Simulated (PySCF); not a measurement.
# Solver options tried on SnB⁻ (triplet), part 2 of 3

PySCF 2.14.0; each run moves one setting of the base script, with the edits that it forces. Earlier steps stand in the parts before.

## Step 4: Level shift 0.3 hartree

Variant 2 changes level shift: none → 0.3 hartree.

input.py

```python
from pyscf import gto, scf, mcscf

mol = gto.M(
    atom='Sn 0 0 0; B 0 0 2.265',
    basis='def2-svp',
    ecp={'Sn': 'def2-svp'},
    charge=-1,
    spin=2,
    verbose=4,
)
mf = scf.ROHF(mol)
mf.level_shift = 0.3
mf.kernel()
mc = mcscf.CASSCF(mf, 3, 2)
mc.kernel()
mc.analyze()
mf.dip_moment()
print('orbital energies (hartree):', mf.mo_energy[..., max(0, mol.nelec[1]-3):mol.nelec[0]+3].round(4))
```

Started as:

```console
$ OMP_NUM_THREADS=1 python input.py
```

The program printed:

```text
PySCF version 2.14.0

[INPUT] verbose = 4
[INPUT] num. atoms = 2
[INPUT] num. electrons = 28
[INPUT] charge = -1
[INPUT] spin (= nelec alpha-beta = 2S) = 2
[INPUT] symmetry False subgroup None
[INPUT] Mole.unit = angstrom
[INPUT] Symbol           X                Y                Z      unit          X                Y                Z       unit  Magmom
[INPUT]  1 Sn     0.000000000000   0.000000000000   0.000000000000 AA    0.000000000000   0.000000000000   0.000000000000 Bohr   0.0
[INPUT]  2 B      0.000000000000   0.000000000000   2.265000000000 AA    0.000000000000   0.000000000000   4.280229672140 Bohr   0.0

nuclear repulsion = 25.6995554972185
number of shells = 16
number of NR pGTOs = 85
number of NR cGTOs = 40
basis = def2-svp
ecp = {'Sn': 'def2-svp'}

******** <class 'pyscf.scf.rohf.ROHF'> ********
method = ROHF
initial guess = minao
damping factor = 0
level_shift factor = 0.3
DIIS = <class 'pyscf.scf.diis.CDIIS'>
diis_start_cycle = 1
diis_space = 8
diis_damp = 0
SCF conv_tol = 1e-09
SCF conv_tol_grad = None
SCF max_cycles = 50
direct_scf = True
direct_scf_tol = 1e-13
num. doubly occ = 13  num. singly occ = 2
Set gradient conv threshold to 3.16228e-05
init E= -214.59413738531
  HOMO = -0.337678959693943  LUMO = -0.0472157649401401  gap/eV = 7.90391
cycle= 1 E= -236.925084589151  delta_E= -22.3  |g|= 1.57  |ddm|= 4.28
  HOMO = 0.3568127716999  LUMO = 0.483618776966345  gap/eV = 3.45057
cycle= 2 E= -237.609198636001  delta_E= -0.684  |g|= 0.791  |ddm|= 2.79
  HOMO = 0.349345568862857  LUMO = 0.561615189470832  gap/eV = 5.77615
cycle= 3 E= -237.868480547163  delta_E= -0.259  |g|= 0.119  |ddm|= 0.855
  HOMO = 0.221747925804832  LUMO = 0.554301475429345  gap/eV = 9.04924
cycle= 4 E= -237.878094333588  delta_E= -0.00961  |g|= 0.048  |ddm|= 0.144
  HOMO = 0.229096467798595  LUMO = 0.557834143234689  gap/eV = 8.94541
cycle= 5 E= -237.881976709759  delta_E= -0.00388  |g|= 0.0266  |ddm|= 0.104
  HOMO = 0.227058011562833  LUMO = 0.557919071465218  gap/eV = 9.00319
cycle= 6 E= -237.884357756968  delta_E= -0.00238  |g|= 0.0165  |ddm|= 0.119
  HOMO = 0.226581685634292  LUMO = 0.55882481339766  gap/eV = 9.04080
cycle= 7 E= -237.885780785829  delta_E= -0.00142  |g|= 0.00984  |ddm|= 0.103
  HOMO = 0.22765280556728  LUMO = 0.559555339562944  gap/eV = 9.03153
cycle= 8 E= -237.886338698766  delta_E= -0.000558  |g|= 0.00633  |ddm|= 0.0649
  HOMO = 0.227907933832538  LUMO = 0.559582516083615  gap/eV = 9.02533
cycle= 9 E= -237.886538367966  delta_E= -0.0002  |g|= 0.00434  |ddm|= 0.0362
  HOMO = 0.2285956148924  LUMO = 0.559504200240504  gap/eV = 9.00448
cycle= 10 E= -237.886628970502  delta_E= -9.06e-05  |g|= 0.00285  |ddm|= 0.0234
  HOMO = 0.228867237934625  LUMO = 0.559264799594457  gap/eV = 8.99058
cycle= 11 E= -237.886658048561  delta_E= -2.91e-05  |g|= 0.00179  |ddm|= 0.0132
  HOMO = 0.229068816328552  LUMO = 0.559122793750312  gap/eV = 8.98123
cycle= 12 E= -237.886668175195  delta_E= -1.01e-05  |g|= 0.00108  |ddm|= 0.00888
  HOMO = 0.229160618047692  LUMO = 0.558987181151684  gap/eV = 8.97504
cycle= 13 E= -237.886671427493  delta_E= -3.25e-06  |g|= 0.000567  |ddm|= 0.0056
  HOMO = 0.22922324048373  LUMO = 0.558945742800501  gap/eV = 8.97221
cycle= 14 E= -237.886672334916  delta_E= -9.07e-07  |g|= 0.000295  |ddm|= 0.00279
  HOMO = 0.229249293761612  LUMO = 0.558898137941333  gap/eV = 8.97020
cycle= 15 E= -237.886672649133  delta_E= -3.14e-07  |g|= 0.000136  |ddm|= 0.00147
  HOMO = 0.229264981158624  LUMO = 0.558888605544514  gap/eV = 8.96952
cycle= 16 E= -237.886672761921  delta_E= -1.13e-07  |g|= 8.37e-05  |ddm|= 0.000707
  HOMO = 0.229268390650845  LUMO = 0.558881612058087  gap/eV = 8.96923
cycle= 17 E= -237.886672814006  delta_E= -5.21e-08  |g|= 8.27e-05  |ddm|= 0.000381
  HOMO = 0.229267907953123  LUMO = 0.558882585504494  gap/eV = 8.96927
cycle= 18 E= -237.886672832612  delta_E= -1.86e-08  |g|= 9.32e-05  |ddm|= 0.000163
  HOMO = 0.229271260820488  LUMO = 0.558877958751956  gap/eV = 8.96906
cycle= 19 E= -237.8866728481  delta_E= -1.55e-08  |g|= 9.95e-05  |ddm|= 0.000121
  HOMO = 0.229273396118872  LUMO = 0.558874131737519  gap/eV = 8.96889
cycle= 20 E= -237.886672860641  delta_E= -1.25e-08  |g|= 0.000102  |ddm|= 9.49e-05
  HOMO = 0.229290580263287  LUMO = 0.55884993020997  gap/eV = 8.96777
cycle= 21 E= -237.886672905671  delta_E= -4.5e-08  |g|= 9.77e-05  |ddm|= 0.000321
  HOMO = 0.22932066997895  LUMO = 0.55880082070075  gap/eV = 8.96561
cycle= 22 E= -237.886672998289  delta_E= -9.26e-08  |g|= 9.48e-05  |ddm|= 0.0007
  HOMO = 0.229309691720128  LUMO = 0.558821192248059  gap/eV = 8.96646
cycle= 23 E= -237.886673009924  delta_E= -1.16e-08  |g|= 9.1e-05  |ddm|= 0.000138
  HOMO = 0.229407069640811  LUMO = 0.558659683537906  gap/eV = 8.95942
cycle= 24 E= -237.886673214459  delta_E= -2.05e-07  |g|= 0.00011  |ddm|= 0.00186
  HOMO = 0.229407474374088  LUMO = 0.558662771136318  gap/eV = 8.95949
cycle= 25 E= -237.886673298542  delta_E= -8.41e-08  |g|= 8.57e-05  |ddm|= 0.000842
  HOMO = 0.229437392873445  LUMO = 0.558613632043152  gap/eV = 8.95734
cycle= 26 E= -237.886673376838  delta_E= -7.83e-08  |g|= 8.33e-05  |ddm|= 0.000909
  HOMO = 0.229506730940127  LUMO = 0.558488815151537  gap/eV = 8.95206
cycle= 27 E= -237.886673494337  delta_E= -1.17e-07  |g|= 0.00011  |ddm|= 0.00179
  HOMO = 0.229592982113369  LUMO = 0.55835318012369  gap/eV = 8.94602
cycle= 28 E= -237.886673585537  delta_E= -9.12e-08  |g|= 0.000137  |ddm|= 0.00231
  HOMO = 0.22958266065862  LUMO = 0.558368759123565  gap/eV = 8.94673
cycle= 29 E= -237.886673630362  delta_E= -4.48e-08  |g|= 7.55e-05  |ddm|= 0.000892
  HOMO = 0.229604943833046  LUMO = 0.558322351649416  gap/eV = 8.94486
cycle= 30 E= -237.886673648956  delta_E= -1.86e-08  |g|= 6.58e-05  |ddm|= 0.000955
  HOMO = 0.229608172129304  LUMO = 0.558316812057616  gap/eV = 8.94462
cycle= 31 E= -237.886673657014  delta_E= -8.06e-09  |g|= 4.13e-05  |ddm|= 0.000514
  HOMO = 0.229606515585749  LUMO = 0.558324642036385  gap/eV = 8.94488
cycle= 32 E= -237.886673659929  delta_E= -2.91e-09  |g|= 1.86e-05  |ddm|= 0.000153
  HOMO = 0.229610920868419  LUMO = 0.558315808604459  gap/eV = 8.94452
cycle= 33 E= -237.886673660394  delta_E= -4.65e-10  |g|= 1.34e-05  |ddm|= 0.000158
  HOMO = 0.0796093691424344  LUMO = 0.258322181665678  gap/eV = 4.86302
Extra cycle  E= -237.886673660606  delta_E= -2.13e-10  |g|= 1.02e-05  |ddm|= 3.83e-05
converged SCF energy = -237.886673660606

******** <class 'pyscf.mcscf.mc1step.CASSCF'> ********
CAS (2e+0e, 3o), ncore = 13, nvir = 24
max_cycle_macro = 50
max_cycle_micro = 4
conv_tol = 1e-07
conv_tol_grad = None
orbital rotation max_stepsize = 0.02
orbital rotation threshold for CI restart = 0.01
augmented hessian ah_max_cycle = 30
augmented hessian ah_conv_tol = 1e-12
augmented hessian ah_linear dependence = 1e-14
augmented hessian ah_level shift = 1e-08
augmented hessian ah_start_tol = 2.5
augmented hessian ah_start_cycle = 3
augmented hessian ah_grad_trust_region = 3
kf_trust_region = 3
kf_interval = 4
ci_response_space = 4
ci_grad_trust_region = 3
with_dep4 0
natorb = False
canonicalization = True
sorting_mo_energy = False
ao2mo_level = 2
internal_rotation = False
******** <class 'pyscf.fci.direct_spin1.FCISolver'> ********
max. cycles = 50
conv_tol = 1e-08
davidson only = False
linear dependence = 1e-12
level shift = 0.001
max iter space = 12
nroots = 1
pspace_size = 400
spin = None
CASCI E = -237.886673660642  S^2 = 2.0000000
Set conv_tol_grad to 0.000316228
macro iter   1 (  1 JK    1 micro), CASSCF E = -237.886673660642  dE =  0.00000000e+00  S^2 = 2.0000000
               |grad[o]|=5.87e-06  |grad[c]|=9.21e-15  |ddm|=4e-16  |maxRot[o]|=    0
1-step CASSCF converged in   1 macro (  1 JK   1 micro) steps
CASSCF canonicalization
Density matrix diagonal elements [1.0000000e+00 1.0000000e+00 3.1370163e-10]
CASSCF energy = -237.886673660642
CASCI E = -237.886673660642  E(CI) = -0.486252580202688  S^2 = 2.0000000
Natural occ [ 1.00000000e+00  1.00000000e+00 -4.14095234e-30]
Natural orbital (expansion on meta-Lowdin AOs) in CAS space
               #1        #2        #3
0 Sn 4s          0.00000  -0.00171   0.00000
0 Sn 5s         -0.00000   0.08817  -0.00000
0 Sn 6s         -0.00000   0.11409  -0.00000
0 Sn 7s          0.00000  -0.06350   0.00000
0 Sn 4px        -0.00000   0.05443  -0.00000
0 Sn 4py        -0.00954  -0.00000  -0.00730
0 Sn 4pz         0.06201   0.00000   0.04746
0 Sn 5px         0.00000  -0.12779   0.00000
0 Sn 5py         0.00254   0.00000   0.00371
0 Sn 5pz        -0.01652  -0.00000  -0.02414
0 Sn 6px         0.00000  -0.07932   0.00000
0 Sn 6py        -0.08283  -0.00000  -0.12414
0 Sn 6pz         0.53849   0.00000   0.80709
0 Sn 7px         0.00000  -0.24337  -0.00000
0 Sn 7py        -0.00250   0.00000  -0.02483
0 Sn 7pz         0.01627  -0.00000   0.16146
0 Sn 4dxy       -0.08397  -0.00000   0.10744
0 Sn 4dyz        0.00000  -0.02878   0.00000
0 Sn 4dz^2       0.01292   0.00000  -0.01653
0 Sn 4dxz        0.00000   0.00047  -0.00000
0 Sn 4dx2-y2    -0.00000   0.00009  -0.00000
0 Sn 5dxy       -0.02704  -0.00000   0.06970
0 Sn 5dyz       -0.00000   0.02607   0.00000
0 Sn 5dz^2       0.00416  -0.00000  -0.01072
0 Sn 5dxz        0.00000   0.00059  -0.00000
0 Sn 5dx2-y2    -0.00000   0.00022   0.00000
1 B 1s           0.00000  -0.00426  -0.00000
1 B 2s           0.00000  -0.30461  -0.00000
1 B 3s          -0.00000   0.00884   0.00000
1 B 2px          0.12205   0.00000  -0.07918
1 B 2py         -0.79346  -0.00000   0.51475
1 B 2pz         -0.00000   0.88216  -0.00000
1 B 3px         -0.03182  -0.00000   0.01751
1 B 3py          0.20686   0.00000  -0.11386
1 B 3pz          0.00000  -0.12931   0.00000
1 B 3dxy         0.00000   0.00117   0.00000
1 B 3dyz        -0.04877  -0.00000  -0.04753
1 B 3dz^2       -0.00000   0.03196   0.00000
1 B 3dxz         0.00750  -0.00000   0.00731
1 B 3dx2-y2     -0.00000   0.00373   0.00000
<mo_coeff-mcscf|mo_coeff-hf>  1      1        1.00000000
<mo_coeff-mcscf|mo_coeff-hf>  2      2        1.00000000
<mo_coeff-mcscf|mo_coeff-hf>  3      3        1.00000000
<mo_coeff-mcscf|mo_coeff-hf>  4      4        1.00000000
<mo_coeff-mcscf|mo_coeff-hf>  5      5        1.00000000
<mo_coeff-mcscf|mo_coeff-hf>  6      6        1.00000000
<mo_coeff-mcscf|mo_coeff-hf>  7      7        1.00000000
<mo_coeff-mcscf|mo_coeff-hf>  8      8        1.00000000
<mo_coeff-mcscf|mo_coeff-hf>  9      9        1.00000000
<mo_coeff-mcscf|mo_coeff-hf>  10     10       1.00000000
<mo_coeff-mcscf|mo_coeff-hf>  11     11       1.00000000
<mo_coeff-mcscf|mo_coeff-hf>  12     12       1.00000000
<mo_coeff-mcscf|mo_coeff-hf>  13     13       1.00000000
<mo_coeff-mcscf|mo_coeff-hf>  14     14       1.00000000
<mo_coeff-mcscf|mo_coeff-hf>  15     15       1.00000000
<mo_coeff-mcscf|mo_coeff-hf>  16     16       1.00000000
<mo_coeff-mcscf|mo_coeff-hf>  17     17       1.00000000
<mo_coeff-mcscf|mo_coeff-hf>  18     18       1.00000000
<mo_coeff-mcscf|mo_coeff-hf>  19     19       1.00000000
<mo_coeff-mcscf|mo_coeff-hf>  20     20       1.00000000
<mo_coeff-mcscf|mo_coeff-hf>  21     21       1.00000000
<mo_coeff-mcscf|mo_coeff-hf>  22     22       1.00000000
<mo_coeff-mcscf|mo_coeff-hf>  23     23       1.00000000
<mo_coeff-mcscf|mo_coeff-hf>  24     24       1.00000000
<mo_coeff-mcscf|mo_coeff-hf>  25     25       1.00000000
<mo_coeff-mcscf|mo_coeff-hf>  26     26       1.00000000
<mo_coeff-mcscf|mo_coeff-hf>  27     27       1.00000000
<mo_coeff-mcscf|mo_coeff-hf>  28     28       1.00000000
<mo_coeff-mcscf|mo_coeff-hf>  29     29       1.00000000
<mo_coeff-mcscf|mo_coeff-hf>  30     30       1.00000000
<mo_coeff-mcscf|mo_coeff-hf>  31     31       1.00000000
<mo_coeff-mcscf|mo_coeff-hf>  32     32       1.00000000
<mo_coeff-mcscf|mo_coeff-hf>  33     33       1.00000000
<mo_coeff-mcscf|mo_coeff-hf>  34     34       1.00000000
<mo_coeff-mcscf|mo_coeff-hf>  35     35       1.00000000
<mo_coeff-mcscf|mo_coeff-hf>  36     36       1.00000000
<mo_coeff-mcscf|mo_coeff-hf>  37     37       1.00000000
<mo_coeff-mcscf|mo_coeff-hf>  38     38       1.00000000
<mo_coeff-mcscf|mo_coeff-hf>  39     39       1.00000000
<mo_coeff-mcscf|mo_coeff-hf>  40     40       1.00000000
** Largest CI components **
  [alpha occ-orbitals] [beta occ-orbitals]            CI coefficient
  [0 1]                []                              0.999999999843
 ** Mulliken pop on meta-lowdin orthogonal AOs  **
 ** Mulliken pop  **
pop of  0 Sn 4s           1.79170
pop of  0 Sn 5s           1.87267
pop of  0 Sn 6s           0.09737
pop of  0 Sn 7s           0.16464
pop of  0 Sn 4px          0.02829
pop of  0 Sn 4py          0.40460
pop of  0 Sn 4pz          0.39602
pop of  0 Sn 5px          1.82700
pop of  0 Sn 5py          1.60785
pop of  0 Sn 5pz          1.60786
pop of  0 Sn 6px          0.14740
pop of  0 Sn 6py          1.10825
pop of  0 Sn 6pz          0.31802
pop of  0 Sn 7px          0.26496
pop of  0 Sn 7py          0.00374
pop of  0 Sn 7pz          0.00098
pop of  0 Sn 4dxy         1.76463
pop of  0 Sn 4dyz         1.77573
pop of  0 Sn 4dz^2        1.76119
pop of  0 Sn 4dxz         1.75973
pop of  0 Sn 4dx2-y2      1.99890
pop of  0 Sn 5dxy         0.21159
pop of  0 Sn 5dyz         0.16391
pop of  0 Sn 5dz^2        0.21150
pop of  0 Sn 5dxz         0.23991
pop of  0 Sn 5dx2-y2      0.00110
pop of  1 B 1s            1.99993
pop of  1 B 2s            1.82518
pop of  1 B 3s            0.03804
pop of  1 B 2px           0.77550
pop of  1 B 2py           0.66466
pop of  1 B 2pz           0.95230
pop of  1 B 3px           0.08937
pop of  1 B 3py           0.04968
pop of  1 B 3pz           0.03013
pop of  1 B 3dxy          0.00000
pop of  1 B 3dyz          0.00967
pop of  1 B 3dz^2         0.02072
pop of  1 B 3dxz          0.01489
pop of  1 B 3dx2-y2       0.00037
 ** Mulliken atomic charges  **
charge of    0Sn =      0.47044
charge of    1B =     -1.47044
Mulliken spin population analysis on meta-Lowdin AOs:
 ** Mulliken pop on meta-lowdin orthogonal AOs  **
 ** Mulliken pop  **
pop of  0 Sn 4s           0.00000
pop of  0 Sn 5s           0.00777
pop of  0 Sn 6s           0.01302
pop of  0 Sn 7s           0.00403
pop of  0 Sn 4px          0.00296
pop of  0 Sn 4py          0.00009
pop of  0 Sn 4pz          0.00384
pop of  0 Sn 5px          0.01633
pop of  0 Sn 5py          0.00001
pop of  0 Sn 5pz          0.00027
pop of  0 Sn 6px          0.00629
pop of  0 Sn 6py          0.00686
pop of  0 Sn 6pz          0.28997
pop of  0 Sn 7px          0.05923
pop of  0 Sn 7py          0.00001
pop of  0 Sn 7pz          0.00026
pop of  0 Sn 4dxy         0.00705
pop of  0 Sn 4dyz         0.00083
pop of  0 Sn 4dz^2        0.00017
pop of  0 Sn 4dxz         0.00000
pop of  0 Sn 4dx2-y2      0.00000
pop of  0 Sn 5dxy         0.00073
pop of  0 Sn 5dyz         0.00068
pop of  0 Sn 5dz^2        0.00002
pop of  0 Sn 5dxz         0.00000
pop of  0 Sn 5dx2-y2      0.00000
pop of  1 B 1s            0.00002
pop of  1 B 2s            0.09279
pop of  1 B 3s            0.00008
pop of  1 B 2px           0.01490
pop of  1 B 2py           0.62958
pop of  1 B 2pz           0.77821
pop of  1 B 3px           0.00101
pop of  1 B 3py           0.04279
pop of  1 B 3pz           0.01672
pop of  1 B 3dxy          0.00000
pop of  1 B 3dyz          0.00238
pop of  1 B 3dz^2         0.00102
pop of  1 B 3dxz          0.00006
pop of  1 B 3dx2-y2       0.00001
 ** Mulliken atomic charges  **
charge of    0Sn =     21.57957
charge of    1B =      3.42043
spop of 0 Sn 4s         0.00000
spop of 0 Sn 5s         0.00777
spop of 0 Sn 6s         0.01302
spop of 0 Sn 7s         0.00403
spop of 0 Sn 4px        0.00296
spop of 0 Sn 4py        0.00009
spop of 0 Sn 4pz        0.00384
spop of 0 Sn 5px        0.01633
spop of 0 Sn 5py        0.00001
spop of 0 Sn 5pz        0.00027
spop of 0 Sn 6px        0.00629
spop of 0 Sn 6py        0.00686
spop of 0 Sn 6pz        0.28997
spop of 0 Sn 7px        0.05923
spop of 0 Sn 7py        0.00001
spop of 0 Sn 7pz        0.00026
spop of 0 Sn 4dxy       0.00705
spop of 0 Sn 4dyz       0.00083
spop of 0 Sn 4dz^2      0.00017
spop of 0 Sn 4dxz       0.00000
spop of 0 Sn 4dx2-y2    0.00000
spop of 0 Sn 5dxy       0.00073
spop of 0 Sn 5dyz       0.00068
spop of 0 Sn 5dz^2      0.00002
spop of 0 Sn 5dxz       0.00000
spop of 0 Sn 5dx2-y2    0.00000
spop of 1 B 1s          0.00002
spop of 1 B 2s          0.09279
spop of 1 B 3s          0.00008
spop of 1 B 2px         0.01490
spop of 1 B 2py         0.62958
spop of 1 B 2pz         0.77821
spop of 1 B 3px         0.00101
spop of 1 B 3py         0.04279
spop of 1 B 3pz         0.01672
spop of 1 B 3dxy        0.00000
spop of 1 B 3dyz        0.00238
spop of 1 B 3dz^2       0.00102
spop of 1 B 3dxz        0.00006
spop of 1 B 3dx2-y2     0.00001
Mulliken atomic spins:
spin of  0Sn =      0.42043
spin of  1B =      1.57957

WARN: System has nonzero charge -1; the dipole moment is origin-dependent.
Location of origin: [0. 0. 0.]

Dipole moment(X, Y, Z, Debye): -0.00000, -0.00000, -4.24058
orbital energies (hartree): [-0.3931 -0.194  -0.0255  0.0585  0.0796  0.2583  0.2642  0.3395]
```

Wall time 2.2 s (1 thread of Arm Neoverse N1, shared host).

Result: E(SCF) = -237.886674 Eh (no change), 33 cycles, E(CAS) − E(SCF) = 0.00000 Eh.

Natural occupations of the active orbitals: 1.00, 1.00, 0.00. All lie within 0.1 of a whole number.

(Part 2 of 3 ends here.)
